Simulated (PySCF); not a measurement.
# A gas-phase reaction: C3H11NSn + C3H11NSi → C6H19NSiSn + H3N, part 2 of 2

PySCF 2.14.0. Atoms count from 0, parts from 1. The steps go on from the part before.

## 5. Reaction energy: r2SCAN-D4/3-21G

The job: settings as JSON, then the geometry in Å.

```
{"job": {"kind": "react", "xc": "r2SCAN", "basis": "3-21G", "disp": "d4", "scf": {"guess": "huckel"}}, "charge": 0, "multiplicity": 1}
-1 C3H11NSn charge 0 multiplicity 1
C     -1.211150    -0.490500    -1.732140
Sn     0.026360    -0.094100     0.023120
C      1.976870     0.736250    -0.502100
C     -1.026480     1.171300     1.499190
N      0.462350    -1.957820     0.761090
H     -2.191110    -0.847770    -1.437420
H     -1.334200     0.411170    -2.320740
H     -0.736620    -1.246720    -2.345450
H      2.490010     0.062610    -1.177600
H      1.860850     1.698200    -0.988010
H      2.586410     0.867420     0.384490
H     -1.987300     0.735330     1.749440
H     -0.437490     1.256880     2.405550
H     -1.189830     2.163330     1.097240
H      1.059090    -1.953790     1.577760
H     -0.347760    -2.511780     1.005570

-1 C3H11NSi charge 0 multiplicity 1
C      1.170010    -1.455180     0.120730
Si    -0.128730    -0.071290    -0.015380
C      0.047770     1.107030     1.483120
C      0.069170     0.929700    -1.621240
N     -1.665100    -0.867180    -0.135120
H      1.065370    -2.006950     1.049710
H      2.178190    -1.054600     0.091710
H      1.071770    -2.163950    -0.694590
H     -0.693730     1.900690     1.451110
H      1.025330     1.578030     1.514830
H     -0.086320     0.574720     2.420830
H      1.050340     1.389420    -1.680880
H     -0.052580     0.297180    -2.494120
H     -0.667450     1.724590    -1.684970
H     -1.904840    -1.565390     0.550320
H     -2.479200    -0.316830    -0.356090

+1 C6H19NSiSn charge 0 multiplicity 1
C      1.934950     1.307460    -0.623880
Si     0.486410     1.538080     0.581870
C     -0.152050     3.328160     0.549600
C      1.075030     1.109760     2.345840
N     -0.802700     0.520160     0.045600
Sn    -0.778110    -1.428160    -0.585110
C      0.600350    -2.563080     0.690040
C     -2.856270    -2.102660    -0.395080
C     -0.107290    -1.387960    -2.668180
H      2.789100     1.913720    -0.342220
H      2.256240     0.270770    -0.640470
H      1.648440     1.581890    -1.632980
H      0.634070     4.024600     0.819360
H     -0.967740     3.465330     1.251330
H     -0.513450     3.599590    -0.435910
H      1.878480     1.763410     2.669710
H      0.265000     1.206070     3.062200
H      1.438660     0.088430     2.399490
H     -1.712850     0.829370     0.348120
H      0.258630    -2.545460     1.718820
H      0.651700    -3.592880     0.355050
H      1.592530    -2.129020     0.643870
H     -3.171090    -2.073820     0.642310
H     -2.950490    -3.119620    -0.757410
H     -3.512470    -1.465090    -0.977210
H     -0.767570    -0.759040    -3.254670
H     -0.116120    -2.390610    -3.081420
H      0.898600    -0.989420    -2.728670

+1 H3N charge 0 multiplicity 1
N     -0.002520    -0.006190     0.274920
H     -0.561460    -0.755730    -0.114010
H     -0.374570     0.868010    -0.075540
H      0.938550    -0.106080    -0.085370
```

With the program's defaults for keys left out, this is: r2SCAN-D4/3-21G reaction energy of separated species, gas phase.

Log:

```text
species 1 (C3H11NSn)
final grid: 117752 points
cycle   1  E = -6171.2768722927  dE = -3.737e-02  |g| = 2.989e+00  |ddm| = 5.139e+00
cycle   2  E = -6170.3376147422  dE =  9.393e-01  |g| = 2.826e+00  |ddm| = 6.029e+00
cycle   3  E = -6173.3346917672  dE = -2.997e+00  |g| = 6.466e-01  |ddm| = 4.925e+00
cycle   4  E = -6173.3960106664  dE = -6.132e-02  |g| = 5.228e-01  |ddm| = 1.312e+00
cycle   5  E = -6173.4562676854  dE = -6.026e-02  |g| = 3.173e-02  |ddm| = 4.657e-01
cycle   6  E = -6173.4566569452  dE = -3.893e-04  |g| = 1.480e-02  |ddm| = 9.254e-02
cycle   7  E = -6173.4567209245  dE = -6.398e-05  |g| = 7.251e-03  |ddm| = 2.852e-02
cycle   8  E = -6173.4567362734  dE = -1.535e-05  |g| = 1.330e-03  |ddm| = 9.576e-03
cycle   9  E = -6173.4567368123  dE = -5.389e-07  |g| = 1.635e-04  |ddm| = 2.217e-03
cycle  10  E = -6173.4567368228  dE = -1.055e-08  |g| = 3.160e-05  |ddm| = 3.488e-04
cycle  11  E = -6173.4567368232  dE = -3.884e-10  |g| = 2.616e-06  |ddm| = 5.576e-05
converged SCF energy = -6173.4567368232

species 2 (C3H11NSi)
final grid: 115640 points
cycle   1  E = -460.6637701650  dE = -4.399e-01  |g| = 2.843e+00  |ddm| = 5.235e+00
cycle   2  E = -460.3029308657  dE =  3.608e-01  |g| = 2.606e+00  |ddm| = 5.471e+00
cycle   3  E = -462.5868930987  dE = -2.284e+00  |g| = 2.499e-01  |ddm| = 4.010e+00
cycle   4  E = -462.6033119940  dE = -1.642e-02  |g| = 1.378e-01  |ddm| = 5.210e-01
cycle   5  E = -462.6076174205  dE = -4.305e-03  |g| = 1.987e-02  |ddm| = 1.724e-01
cycle   6  E = -462.6077005606  dE = -8.314e-05  |g| = 5.846e-03  |ddm| = 3.122e-02
cycle   7  E = -462.6077103178  dE = -9.757e-06  |g| = 2.506e-03  |ddm| = 1.070e-02
cycle   8  E = -462.6077120095  dE = -1.692e-06  |g| = 2.577e-04  |ddm| = 3.308e-03
cycle   9  E = -462.6077120278  dE = -1.833e-08  |g| = 3.636e-05  |ddm| = 3.384e-04
cycle  10  E = -462.6077120282  dE = -3.814e-10  |g| = 1.174e-05  |ddm| = 7.195e-05
converged SCF energy = -462.6077120282

species 3 (C6H19NSiSn)
final grid: 206280 points
cycle   1  E = -6575.6322223241  dE = -3.116e-02  |g| = 4.208e+00  |ddm| = 7.281e+00
cycle   2  E = -6571.2028070994  dE =  4.429e+00  |g| = 4.761e+00  |ddm| = 1.043e+01
cycle   3  E = -6578.2066803806  dE = -7.004e+00  |g| = 2.268e+00  |ddm| = 1.128e+01
cycle   4  E = -6579.7984065147  dE = -1.592e+00  |g| = 5.790e-01  |ddm| = 6.219e+00
cycle   5  E = -6579.8626573035  dE = -6.425e-02  |g| = 2.324e-01  |ddm| = 8.493e-01
cycle   6  E = -6579.8771658076  dE = -1.451e-02  |g| = 6.021e-02  |ddm| = 3.937e-01
cycle   7  E = -6579.8781676366  dE = -1.002e-03  |g| = 1.768e-02  |ddm| = 9.245e-02
cycle   8  E = -6579.8782494930  dE = -8.186e-05  |g| = 4.220e-03  |ddm| = 2.302e-02
cycle   9  E = -6579.8782545961  dE = -5.103e-06  |g| = 1.330e-03  |ddm| = 6.913e-03
cycle  10  E = -6579.8782550467  dE = -4.506e-07  |g| = 6.145e-04  |ddm| = 2.177e-03
cycle  11  E = -6579.8782551583  dE = -1.116e-07  |g| = 7.291e-05  |ddm| = 8.505e-04
cycle  12  E = -6579.8782551599  dE = -1.627e-09  |g| = 1.814e-05  |ddm| = 1.235e-04
cycle  13  E = -6579.8782551599  dE = -9.095e-13  |g| = 1.434e-05  |ddm| = 3.833e-05
converged SCF energy = -6579.8782551599

species 4 (H3N)
final grid: 27112 points
cycle   1  E = -55.8277268619  dE =  1.645e-02  |g| = 1.384e+00  |ddm| = 1.729e+00
cycle   2  E = -55.6491694876  dE =  1.786e-01  |g| = 1.501e+00  |ddm| = 2.023e+00
cycle   3  E = -56.1888790199  dE = -5.397e-01  |g| = 9.300e-02  |ddm| = 1.384e+00
cycle   4  E = -56.1911642330  dE = -2.285e-03  |g| = 6.388e-03  |ddm| = 1.067e-01
cycle   5  E = -56.1911717260  dE = -7.493e-06  |g| = 4.348e-04  |ddm| = 3.805e-03
cycle   6  E = -56.1911717648  dE = -3.882e-08  |g| = 4.067e-05  |ddm| = 5.916e-04
cycle   7  E = -56.1911717651  dE = -2.969e-10  |g| = 2.791e-06  |ddm| = 2.029e-05
converged SCF energy = -56.1911717651

Reaction energy = -4.266 kcal/mol
```

Wall time 2.5 min (1 thread of Intel Xeon at 2.50GHz, shared host); peak memory 0.62 GiB.

Reaction energy at this level: -4.27 kcal/mol.

## 6. Comparing the runs

Energies in kcal/mol, with wall time:

| run | reaction | time |
| --- | --- | --- |
| PBE0-D3(BJ)/def2-SVP | -5.03 | 1.8 min |
| CAM-B3LYP-D3(BJ)/def2-SVP | -5.01 | 2.3 min |
| PBE-D4/3-21G | -3.82 | 95 s |
| r2SCAN-D4/3-21G | -4.27 | 2.5 min |

## 7. Outcome

What follows sums up all 2 parts.

| quantity | value |
| --- | --- |
| reaction energy (PBE0-D3(BJ)/def2-SVP) | -5.03 kcal/mol |
| ΔH, ΔG at 298 K (xTB thermal terms) | -4.8, -1.9 kcal/mol |
| range of the reaction energy over the runs of this table | -5.03 to -3.82 kcal/mol |

The reaction is exothermic by 4.8 kcal/mol in the gas phase; dispersion gives -2.64, and xTB itself gave -1.28 for the electronic energy (xTB energies and thermal terms come from the earlier relaxation of each species, not shown). No barrier was sought. The reaction energy runs from -5.03 (PBE0-D3(BJ)/def2-SVP) to -3.82 kcal/mol (PBE-D4/3-21G). A small split-valence basis is among them. Tight-binding geometries are rough for metal atoms; that holds for every run here that uses one unrelaxed.
